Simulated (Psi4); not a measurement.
**SiCNF2 (SMILES N#C[Si](F)F) at USVWN5/aug-cc-pVDZ**

What is the vertical ionisation energy of SiCNF2 at USVWN5/aug-cc-pVDZ? 

The results are computed with Psi4 1.11.

10 further runs of the same task are left out: 8 that didn't finish, 2 set aside as unsound or not needed.

## (1) The system as given

SiCNF2: 5 atoms, total charge 0, spin state doublet. As SMILES, `N#C[Si](F)F`. Geometry: relaxed at PBE0-D4/def2-TZVP.

Bond lengths: N1–C2 1.152 Å, C2–Si3 1.842 Å, Si3–F4 1.580 Å, Si3–F5 1.580 Å. Angles: N1–C2–Si3 172.4°, C2–Si3–F4 107.6°, C2–Si3–F5 107.6°, F4–Si3–F5 108.8°.

## (2) The energy at USVWN5/aug-cc-pVDZ

cf2nsi.dat reads:

```
memory 2200 MB

molecule {
  0 2
  N      1.426100    -1.103800     1.364300
  C      0.743000    -0.566400     0.607500
  Si    -0.192800     0.214100    -0.773500
  F     -1.655600    -0.382400    -0.757500
  F     -0.270900     1.764900    -0.482300
  symmetry c1
  no_reorient
  no_com
}

set {
  basis                aug-cc-pVDZ
  reference            uks
  puream               true
  e_convergence        1e-09
  d_convergence        1e-08
  scf_type             pk
  dft_radial_points    99
  dft_spherical_points 590
  maxiter              100
}

result, w = energy('scf', dft_functional={"name": "SVWN5", "x_functionals": {"LDA_X": {}}, "c_functionals": {"LDA_C_VWN": {}}}, return_wfn=True)
print_variables()
```

Started as:

```console
$ psi4 -i cf2nsi.dat -o cf2nsi.out -n 1
```

cf2nsi.out:

```text
[...]
  Running in c1 symmetry.
[...]
  Nuclear repulsion =  200.026103011271260
[...]
  Multiplicity = 2
[...]
  Nalpha       = 23
  Nbeta        = 22
[...]
    Number of basis functions: 119
[...]
   @UKS iter   1:  -578.54834666520628   -1.93559e-01   6.96353e-03 ADIIS/DIIS
[...]
   @UKS iter  15:  -578.90927813682595    0.00000e+00   4.19516e-09 DIIS
[...]
   @S^2 Observed:                7.508823006E-01
[...]
    Orbital Energies [Eh]
    ---------------------
    Alpha Occupied:
       1A    -65.278516     2A    -24.161284     3A    -24.161283
       4A    -13.912170     5A     -9.847429     6A     -5.164391
       7A     -3.607735     8A     -3.606484     9A     -3.605373
      10A     -1.153058    11A     -1.133822    12A     -0.863497
      13A     -0.592848    14A     -0.507865    15A     -0.495806
      16A     -0.460027    17A     -0.432198    18A     -0.429732
      19A     -0.417291    20A     -0.360855    21A     -0.354577
      22A     -0.345970    23A     -0.248096
    Alpha Virtual:
      24A     -0.101881    25A     -0.094445    26A     -0.003917
[...]
  @UKS Final Energy:  -578.90927813682595
   => Energetics <=
    Nuclear Repulsion Energy =            200.0261030112712604
    One-Electron Energy =               -1201.2949053464371900
    Two-Electron Energy =                 473.2401182248798932
    DFT Exchange-Correlation Energy =     -50.8805940265399599
    Empirical Dispersion Energy =           0.0000000000000000
    VV10 Nonlocal Energy =                  0.0000000000000000
    Total Energy =                       -578.9092781368259466
[...]
 Multipole Moments:
 ------------------------------------------------------------------------------------
     Multipole            Electronic (a.u.)      Nuclear  (a.u.)        Total (a.u.)
 ------------------------------------------------------------------------------------
 L = 1.  Multiply by 2.5417464519 to convert [e a0] to [Debye]
 Dipole X            :         10.3388306          -10.5767971           -0.2379666
 Dipole Y            :         -7.8946211            8.1539793            0.2593581
 Dipole Z            :         15.7880700          -16.6146611           -0.8265911
 Magnitude           :                                                    0.8984139
[...]
```

Run time: 32 s. Hardware: 1 thread of AMD EPYC 7R43 (Zen 3), shared host; peak memory 0.73 GiB.

## (3) The singlet cation: energy and gradient at SVWN5/aug-cc-pVDZ

cf2nsi.inp reads:

```
memory 2200 mb

molecule geom {
  1 1
  N      1.426100    -1.103800     1.364300
  C      0.743000    -0.566400     0.607500
  Si    -0.192800     0.214100    -0.773500
  F     -1.655600    -0.382400    -0.757500
  F     -0.270900     1.764900    -0.482300
  units angstrom
  symmetry c1
  no_reorient
  no_com
}

set {
  basis aug-cc-pVDZ
  puream true
  e_convergence 1e-09
  d_convergence 1e-08
  scf_type pk
  dft_radial_points 99
  dft_spherical_points 590
}

E, wfn = gradient('scf', dft_functional={"name": "SVWN5", "x_functionals": {"LDA_X": {}}, "c_functionals": {"LDA_C_VWN": {}}}, return_wfn=True)
oeprop(wfn, 'MULLIKEN_CHARGES', 'WIBERG_LOWDIN_INDICES', 'QUADRUPOLE', title='SCF')
print_variables()
```

Started as:

```console
$ psi4 -i cf2nsi.inp -o cf2nsi.out -n 1
```

cf2nsi.out, cut to the lines that bear on the results:

```text
[...]
  Running in c1 symmetry.
[...]
  Nuclear repulsion =  200.026103011271260
[...]
  Multiplicity = 1
[...]
  Nalpha       = 22
  Nbeta        = 22
[...]
    Number of basis functions: 119
[...]
   @RKS iter   1:  -578.24076161453047    1.14026e-01   6.19843e-03 DIIS/ADIIS
[...]
   @RKS iter  14:  -578.53067980543676   -2.19416e-11   1.48813e-09 DIIS
[...]
  @RKS Final Energy:  -578.53067980543676
   => Energetics <=
    Nuclear Repulsion Energy =            200.0261030112712604
    One-Electron Energy =               -1189.5262372770600905
    Two-Electron Energy =                 461.4708043163502111
    DFT Exchange-Correlation Energy =     -50.5013498559982068
    Empirical Dispersion Energy =           0.0000000000000000
    VV10 Nonlocal Energy =                  0.0000000000000000
    Total Energy =                       -578.5306798054367619
[...]
  -Total Gradient:
     Atom            X                  Y                   Z
    ------   -----------------  -----------------  -----------------
       1       -0.028593488649     0.023418354889    -0.038875723083
       2        0.021626837890    -0.022395279255     0.065920898360
       3        0.015691835782    -0.001440578975    -0.067736969743
       4       -0.000344342934     0.006474038669     0.021162220072
       5       -0.008418260206    -0.006036048187     0.019558002816
[...]
 Multipole Moments:
 ------------------------------------------------------------------------------------
     Multipole            Electronic (a.u.)      Nuclear  (a.u.)        Total (a.u.)
 ------------------------------------------------------------------------------------
 L = 1.  Multiply by 2.5417464519 to convert [e a0] to [Debye]
 Dipole X            :         10.7022196          -10.5767971            0.1254225
 Dipole Y            :         -8.0202029            8.1539793            0.1337764
 Dipole Z            :         14.8016480          -16.6146611           -1.8130131
 Magnitude           :                                                    1.8222633
 L = 2.  Multiply by 1.3450342976 to convert [e a0^2] to [Debye ang]
 Quadrupole XX       :       -176.4908751          154.9792561          -21.5116190
 Quadrupole XY       :         45.2661003          -45.4485989           -0.1824987
[...]
  Mulliken Charges: (a.u.)
   Center  Symbol    Alpha    Beta     Spin     Total
[...]
```

Wall time 42 s (1 thread of AMD EPYC 7R43 (Zen 3), shared host); peak memory 0.72 GiB.

## (4) What came out

At USVWN5/aug-cc-pVDZ:

| quantity | value |
| --- | --- |
| doublet SiCNF2: total energy | -578.90928 Eh |
| doublet SiCNF2: dipole moment | 2.28 D |
| doublet SiCNF2: HOMO energy (highest over α and β) | -6.75 eV |
| doublet SiCNF2: LUMO energy (lowest over α and β) | -5.34 eV |
| doublet SiCNF2: ⟨S²⟩ | 0.751 |
| singlet cation: total energy | -578.53068 Eh |
| singlet cation: HOMO energy | -15.43 eV |
| singlet cation: LUMO energy | -13.70 eV |
| singlet cation: HOMO–LUMO gap | 1.73 eV |
| singlet cation: largest force on an atom | 3.749 eV/Å |
| vertical ionisation energy (to the singlet cation) | 10.302 eV |

In words: Removing an electron at fixed nuclei costs 10.30 eV (238 kcal/mol). Only the singlet of the ionised species was computed; a triplet could lie lower.
